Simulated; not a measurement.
# Monolayer SnS2 (1T type, a generated structure): what a tunnelling microscope would see

The task: relax monolayer SnS2 (1T type, a generated structure) and compute the vacuum tail of its states by energy, as an STM tip samples it.

Computed with an electronic-structure code (DFT PBE+D3(BJ), scalar-relativistic, plane waves, PAW, unless a step's input says otherwise).

## Step 1: The system as given

Symmetry: P-3m1, No. 164, trigonal system. The conventional cell has a = 3.319 Å, b = 3.319 Å, c = 20.815 Å, α = 90.00°, β = 90.00°, γ = 120.00°. Around Sn (site symmetry -3m) lie 6 S at 2.38 Å. S (site symmetry 3m) has 3 Sn at 2.38 Å as nearest neighbours.

Coordinates:

```
CELL_PARAMETERS angstrom
3.31915 0.00000 0.00000
-1.65958 2.87447 0.00000
0.00000 0.00000 20.81518
ATOMIC_POSITIONS crystal
Sn 0.00000 0.00000 0.50000
S 0.33333 0.66667 0.56762
S 0.66667 0.33333 0.43238
```

Free-standing sheet.

## Step 2: Relaxing the sheet and its cell in the plane

input.yaml reads:

```yaml
crystal:
  lattice:
    - [3.31915344, 0.0, 0.0]
    - [-1.65957672, 2.8744712, 0.0]
    - [0.0, 0.0, 20.8151768814]
  atoms:
    - { symbol: Sn, position: [0.0, 0.0, 0.5] }
    - { symbol: S, position: [0.33333333, 0.66666667, 0.5676231794] }
    - { symbol: S, position: [0.66666667, 0.33333333, 0.4323768206] }
basis:
  ecutwfc: 420.0
  fft_grid_basis: typed
kpoints:
  mp_grid: { grid: [12, 12, 1] }
hamiltonian:
  xc: pbe
  dispersion: d3bj
  pseudopotentials: { kind: paw }
scf:
  occupations: { method: gaussian, width: 0.05 }
output:
  forces: true
  eigenvalues: true
  stress: true
efield:
  axis: 3
  dipole_correction: true
  ramp_width: 0.04
relax:
  adjacent_minimum: "off"
  f_tol: 0.02
  max_steps: 60
  cell: { fix: [c, alpha, beta], stress_tol: 0.05 }
```

Started as:

```
dft run input.yaml --threads 1 --pin off --max-ram 2211MiB --backend cpu --events-out ev --progress --plain --runs-dir out
```

Log:

```text
Warning: RAYON_NUM_THREADS=1 ignored (pool sized by the plan → 1); use --threads N
Engine: dft, aarch64-unknown-linux-gnu
Pseudopotentials: kind: paw
Pseudopotential: Sn, paw, valence charge 14, recommended cutoff 420 eV (normal), Sn.paw
Pseudopotential: S, paw, valence charge 6, recommended cutoff 420 eV (normal), S.paw
Functional definition: PBE
  parameter kappa = 0.804
  parameter beta = 0.06672455060314922
  exchange = pbe_x(kappa = kappa, mu = beta*pi^2/3)
  correlation = pbe_c(beta = beta)
Crystal: 3 atoms, lattice volume = 198.594 Å³
Basis set: ecut = 420 eV, 3957 PW (Γ), exchange–correlation on 48×48×288 points (8 copies of the dense FFT grid, shifted against one another)
Bands: 17, of which v1, the nominal top of the filled ones, is band 13 counted from 1 (12 counted from 0)
Symmetry: 6 space group operations
k-points: 19 of 144 (time reversal used)
Non-local potential: Sn, projectors of the file, l = 0: 2, l = 1: 2, l = 2: 2, l = 3: 2
Non-local potential: S, projectors of the file, l = 0: 2, l = 1: 2, l = 2: 2
PAW form: soft (Blöchl's): semilocal exchange-correlation on the pseudo side does not see the compensation charge
PAW one-centre angular grid: Sn, 590 points (default); XC on 64 Gauss nodes
PAW one-centre angular grid: S, 110 points (default); XC on 64 Gauss nodes
Initial density: superposition of atomic densities (neutral atoms: chi_scale 0, normalization atom), corrected by the library's trained network
Initial wavefunctions: pseudopotential atomic-orbital guess
Functional: x = pbe(κ = 0.804, μ = 0.2195149727645171), c = pbe(β = 0.06672455060314922)
SCF iter   1: F=—  HF=-7828.799106 eV  |F-HF|=—  |Δ(HF+E_count)|=         —  Δρ=1.15e-3  dr2=2.73e-3  ethr=1.77e-3  p=0.000 e·Å  D=3.61e-14 V/Å  ΔV_dip=-0.00 eV  dr2_dipole=6.49e-9  V_vac-E_F(+/−)=5.14/5.14 eV  ⟨swp⟩=12.3  Hψ=2806  notcnv=0
efield: sawtooth ramp at fractional position 0.9800 (placed from the atoms, in the widest stretch of the axis that holds none; the zero of the levels goes with the place), width 0.0400; the density the first Hamiltonian is built on has a dipole p = 0.000 e·Å; the dipole correction subtracts the counter field D = 3.61e-14 V/Å, which shifts the + side's vacuum level by -0.00 eV against the − side's; the planar-averaged density in the ramp window peaks in size at 7.0e-6 e/Å³
preconditioner: auto → none  [insulator: Δε(μ)=1.851 eV  Ē_g=17.069 eV  σ=0.050 eV  W_gap=1.00  n_scr=12 (ndim 8)  ℏωp=13.4 eV  f_vac=0.689  D(μ)=0.00/eV (n_scr^D=0)  ε∞_Penn≈1.6]
SCF iter   2: F=—  HF=-7828.796473 eV  |F-HF|=—  |Δ(HF+E_count)|=   2.63e-3  Δρ=4.70e-4  dr2=3.37e-4  ethr=1.05e-5  p=0.000 e·Å  D=5.44e-5 V/Å  ΔV_dip=-0.00 eV  dr2_dipole=9.78e-8  V_vac-E_F(+/−)=5.21/5.21 eV  ⟨swp⟩=2.5  Hψ=748  notcnv=0
SCF iter   3: F=—  HF=-7828.797479 eV  |F-HF|=—  |Δ(HF+E_count)|=   1.01e-3  Δρ=1.81e-4  dr2=1.38e-4  ethr=1.30e-6  p=-0.000 e·Å  D=-2.41e-4 V/Å  ΔV_dip=0.01 eV  dr2_dipole=1.95e-6  V_vac-E_F(+/−)=5.21/5.21 eV  ⟨swp⟩=3.5  Hψ=748  notcnv=0
SCF iter   4: F=—  HF=-7828.797725 eV  |F-HF|=—  |Δ(HF+E_count)|=   2.46e-4  Δρ=9.70e-5  dr2=6.73e-5  ethr=5.31e-7  p=0.001 e·Å  D=5.59e-4 V/Å  ΔV_dip=-0.01 eV  dr2_dipole=1.02e-5  V_vac-E_F(+/−)=5.22/5.24 eV  ⟨swp⟩=2.8  Hψ=550  notcnv=0
SCF iter   5: F=—  HF=-7828.797780 eV  |F-HF|=—  |Δ(HF+E_count)|=   5.49e-5  Δρ=6.44e-5  dr2=5.77e-5  ethr=2.59e-7  p=-0.001 e·Å  D=-6.49e-4 V/Å  ΔV_dip=0.01 eV  dr2_dipole=1.37e-5  V_vac-E_F(+/−)=5.24/5.22 eV  ⟨swp⟩=2.5  Hψ=500  notcnv=0
SCF iter   6: F=—  HF=-7828.797789 eV  |F-HF|=—  |Δ(HF+E_count)|=   9.32e-6  Δρ=2.56e-5  dr2=5.33e-6  ethr=2.22e-7  p=-0.000 e·Å  D=-1.88e-4 V/Å  ΔV_dip=0.00 eV  dr2_dipole=1.20e-6  V_vac-E_F(+/−)=5.23/5.23 eV  ⟨swp⟩=1.7  Hψ=361  notcnv=0
SCF iter   7: F=—  HF=-7828.797796 eV  |F-HF|=—  |Δ(HF+E_count)|=   7.33e-6  Δρ=7.11e-6  dr2=2.54e-7  ethr=2.05e-8  p=-0.000 e·Å  D=-3.52e-5 V/Å  ΔV_dip=0.00 eV  dr2_dipole=4.77e-8  V_vac-E_F(+/−)=5.23/5.23 eV  ⟨swp⟩=2.3  Hψ=432  notcnv=0
iter 8 did not close the SCF: its close was put off until two iterations running show no level that it waits for move by more than its bar (scf_convergence_deferred on its scf_iter line)
SCF iter   8: F=-7828.797797 eV  HF=-7828.797797 eV  |F-HF|=1.74e-9  |Δ(HF+E_count)|=   5.64e-7  Δρ=1.32e-6  dr2=8.39e-9  ethr=3.85e-10  p=-0.000 e·Å  D=-7.70e-6 V/Å  ΔV_dip=0.00 eV  dr2_dipole=1.25e-9  V_vac-E_F(+/−)=5.23/5.23 eV  ⟨swp⟩=10.7  Hψ=1912  notcnv=0
iter 9 did not close the SCF: its close was put off until two iterations running show no level that it waits for move by more than its bar (scf_convergence_deferred on its scf_iter line)
SCF iter   9: F=-7828.797797 eV  HF=-7828.797797 eV  |F-HF|=5.24e-10  |Δ(HF+E_count)|=   7.13e-9  Δρ=3.06e-7  dr2=3.70e-10  ethr=3.23e-11  p=-0.000 e·Å  D=-1.07e-7 V/Å  ΔV_dip=0.00 eV  dr2_dipole=1.39e-11  V_vac-E_F(+/−)=5.23/5.23 eV  ⟨swp⟩=3.5  Hψ=1209  notcnv=0
SCF iter  10: F=-7828.797797 eV  HF=-7828.797797 eV  |F-HF|=3.75e-10  |Δ(HF+E_count)|=  4.03e-10  Δρ=9.99e-8  dr2=1.74e-11  ethr=1.42e-12  p=-0.000 e·Å  D=-2.05e-7 V/Å  ΔV_dip=0.00 eV  dr2_dipole=5.24e-14  V_vac-E_F(+/−)=5.23/5.23 eV  ⟨swp⟩=1.0  Hψ=969  notcnv=0
SCF 1 converged in 10 iterations: F = -7828.797797 eV  dr2 = 1.74e-11
relax step   1: F+E_penalty+E_count = -7828.79779699 eV  Δ(F+E_penalty+E_count) = +0.000e0 eV  max|allowed force component| = 3.397e0 eV/Å  Δτ_max = 0.0000 Å  P = +9.471 GPa  Ω = 198.594 Å³  fix = [c, alpha, beta]  reactions: c +7.711 GPa  (10 SCF iters, dr2 threshold 1.00e-7 eV, accepted)
[... 19 lines left out ...]
relax step   2: F+E_penalty+E_count = -7829.97579743 eV  Δ(F+E_penalty+E_count) = -1.178e0 eV  max|allowed force component| = 1.287e-1 eV/Å  Δτ_max = 0.1494 Å  P = +1.692 GPa  Ω = 218.398 Å³  energy of the carried Pulay correction = -3.464e-3 eV  fix = [c, alpha, beta]  reactions: c -0.290 GPa  (9 SCF iters, dr2 threshold 3.00e-7 eV, accepted)
[... 15 lines left out ...]
relax step   3: F+E_penalty+E_count = -7830.14462099 eV  Δ(F+E_penalty+E_count) = -1.688e-1 eV  max|allowed force component| = 4.113e-1 eV/Å  Δτ_max = 0.1012 Å  P = +0.680 GPa  Ω = 239.171 Å³  energy of the carried Pulay correction = -6.763e-3 eV  fix = [c, alpha, beta]  reactions: c +0.803 GPa  (8 SCF iters, dr2 threshold 3.00e-7 eV, accepted)
[... 13 lines left out ...]
relax step   4: F+E_penalty+E_count = -7830.15939593 eV  Δ(F+E_penalty+E_count) = -1.477e-2 eV  max|allowed force component| = 1.346e-1 eV/Å  Δτ_max = 0.0198 Å  P = +0.230 GPa  Ω = 240.835 Å³  energy of the carried Pulay correction = -7.014e-3 eV  fix = [c, alpha, beta]  reactions: c +0.265 GPa  (7 SCF iters, dr2 threshold 3.00e-7 eV, accepted)
[... 12 lines left out ...]
relax step   5: F+E_penalty+E_count = -7830.16120459 eV  Δ(F+E_penalty+E_count) = -1.809e-3 eV  max|allowed force component| = 4.055e-3 eV/Å  Δτ_max = 0.0099 Å  P = -0.002 GPa  Ω = 241.859 Å³  energy of the carried Pulay correction = -7.167e-3 eV  fix = [c, alpha, beta]  reactions: c -0.006 GPa  (6 SCF iters, dr2 threshold 3.00e-7 eV, accepted)
[... 15 lines left out ...]
relax step   6: F+E_penalty+E_count = -7830.16754379 eV  Δ(F+E_penalty+E_count) = -6.339e-3 eV  max|allowed force component| = 8.987e-3 eV/Å  Δτ_max = 0.0000 Å  P = -0.001 GPa  Ω = 241.859 Å³  fix = [c, alpha, beta]  reactions: c -0.020 GPa  stress off target by 7.90e-3 GPa on what of the cell is left free  SCF on the basis re-selected at this cell (its energy is not comparable with the rows above)  (8 SCF iters)
basis re-selected at this cell: Δ(F+E_penalty+E_count) = -6.339e-3 eV, ΔP = +0.001 GPa vs the last step (what re-selecting the basis moved, of the pressure what is left beyond the Pulay correction that the steps carried, after the strain that the cell walked since its last selection, with what the two solves' SCF thresholds leave and, on support functions, any second-order correction that the steps lacked; it is no measure of the basis error at this ecutwfc). The dense FFT grid was sized anew with the basis: this SCF ran on 25×25×144 points, the steps before it on 24×24×144, so part of this shift can come from that change (see relax.cell in the input reference). This SCF's stress stands 7.90e-3 GPa from its target on what of the cell is left free (relax.cell.stress_tol is 5.00e-2 GPa) and its largest allowed force component is 8.99e-3 eV/Å (relax.f_tol is 2.00e-2 eV/Å): within both
SCF converged after 8 iterations
Free energy (F): -7830.167544 eV
Harris-Foulkes:  -7830.167544 eV  (|F-HF|=4.55e-12)
Internal energy: -7830.167544 eV  (E = F + TS)
E sigma→0 (E₀):  -7830.167544 eV
Fermi energy:    -2.295872 eV
Dipole field:    D = 0.000000 V/Å  (p = 0.000001 e·Å, saw-weighted, corrected)
Work function:   Φ+ = 5.9784 eV   Φ− = 5.9785 eV
Levels:          The Fermi level and band energies are counted from a zero that moves with the ramp; work functions are not
--- Per-component energies (eV) ---
  E_band       = -363.045186
  E_kinetic    = 399.946551
  E_local      = -13126.039399  (includes V_loc(G=0)·N_el)
  E_nonlocal   = 26.946315
  E_hartree    = 6489.690993
  E_xc         = -574.363954
  E_vxc        = -268.264872  (∫ρ·V_xc dr)
  E_paw        = -5343.280277  (= ΣΔE_a)
  E_vpaw       = -375.015719  (= ΣTr[D̂ρ^β])
  E_aug_tail   = 0.000003  (compensation charges beyond the density's cutoff)
  E_efield     = 0.000000  (sawtooth field / dipole correction)
  E_vefield    = -0.000000  (∫n·V_field dr)
  E_ewald      = 4297.629217
  E_disp       = -0.696994  (pairwise vdW)
  E_smearing   = -0.000000  (= −TS)
  E_closure    = -0.000000  (closes the sum)
  Σ components = -7830.167544   (vs F -7830.167544, Δ=0.00e0)
--- Forces (eV/Å), atoms counted from 1 ---
  atom   1  Sn    -0.00000000    -0.00000000    -0.00004725
  atom   2  S      0.00000000     0.00000000    -0.00893968
  atom   3  S      0.00000000    -0.00000000     0.00898684
  max |Σ_I F_I| component: 8.14e-8 eV/Å
--- Stress (GPa, compression-positive) ---
        0.007899       0.000000       0.000000
        0.000000       0.007899       0.000000
       -0.000000       0.000000      -0.019768
  P = ⅓ Tr σ = -0.0013 GPa (-0.013 kbar)
--- Band table (eV; the first three rows and the last of 19) ---
  k-point 0: bands = ["-23.8564", "-23.8564", "-23.8133", "-23.7890", "-23.7890", "-16.4971", "-14.7643", "-7.9986", "-3.9520", "-3.5433", "-3.5433", "-3.1664", "-3.1664", "-0.6433", "0.7866", "2.3881", "2.3881"]
  k-point 1: bands = ["-23.8602", "-23.8522", "-23.8103", "-23.7920", "-23.7890", "-16.4209", "-14.7083", "-8.0144", "-4.1289", "-3.9066", "-3.7693", "-3.4638", "-3.0985", "-0.3459", "1.1868", "2.2355", "2.5587"]
  k-point 2: bands = ["-23.8720", "-23.8414", "-23.8040", "-23.7968", "-23.7881", "-16.1961", "-14.5531", "-8.1124", "-5.1597", "-4.1885", "-4.1485", "-3.8182", "-3.0824", "-0.1259", "1.6197", "2.5811", "2.9612"]
  k-point 18: bands = ["-23.8749", "-23.8749", "-23.7912", "-23.7912", "-23.7642", "-14.1648", "-14.1648", "-9.9516", "-6.6157", "-6.6157", "-6.2096", "-3.7366", "-3.7365", "-0.4261", "3.0318", "3.0318", "4.4646"]
--- Relaxed structure (5 steps of the walk, 5 accepted, 1 SCFs on fresh bases) ---
  F+E_penalty+E_count = -7830.16754379 eV   max|allowed force component| = 8.987e-3 eV/Å   (the final SCF, on the basis selected at the relaxed cell)
  cell:  # Å, volume = 241.8589 Å³
    - [3.662905225027945, -5.843567670878059e-34, 8.745298391981639e-80]
    - [-1.8314526125139725, 3.172168976528956, -4.499558591055508e-81]
    - [5.484378355509585e-79, 2.840576579294401e-79, 20.8151768814]
  atoms:
    - { symbol: Sn, position: [5.465899601040159e-23, -1.0078095844691846e-33, 0.5000000785052399] }
    - { symbol: S, position: [0.33333333333333337, 0.6666666666666667, 0.57136469774345] }
    - { symbol: S, position: [0.6666666666666667, 0.33333333333333337, 0.4286352237513102] }
```

Wall time 57 s (1 thread of Arm Neoverse V1, shared host); peak memory 0.42 GiB.

Relaxation path:

| step | E - E(step 1) (eV/cell) | largest force component (eV/Å) |
| --- | --- | --- |
| 1 | 0.0000 | 3.3966 |
| 2 | -1.1780 | 0.1287 |
| 3 | -1.3468 | 0.4113 |
| 4 | -1.3616 | 0.1346 |
| 5 | -1.3634 | 0.0041 |
| 6 | -1.3697 | 0.0090 |

Step 1 is the start. Step 6 repeats the geometry before it on a plane-wave basis chosen anew for that cell, so its energy need not be comparable with the rows above.


|  | before | after | change |
| --- | --- | --- | --- |
| a (Å) | 3.319 | 3.663 | +10.4 % |
| b (Å) | 3.319 | 3.663 | +10.4 % |
| γ (°) | 120.00 | 120.00 | +0.0 % |
| thickness between outer atoms (Å) | 2.815 | 2.971 | +5.5 % |

The cell repeats along c, and a dipole correction in the vacuum removes the field between the copies.

This gives gap on the mesh 1.57 eV.

## Step 3: The cell for the images

Clean surface before relaxation. Layers, bottom to top:

```csv
plane,atoms per cell,height over the lowest (Å)
1,S,0.00
2,Sn,1.49
3,S,2.97
```

(Continued in part 2 of 2.)
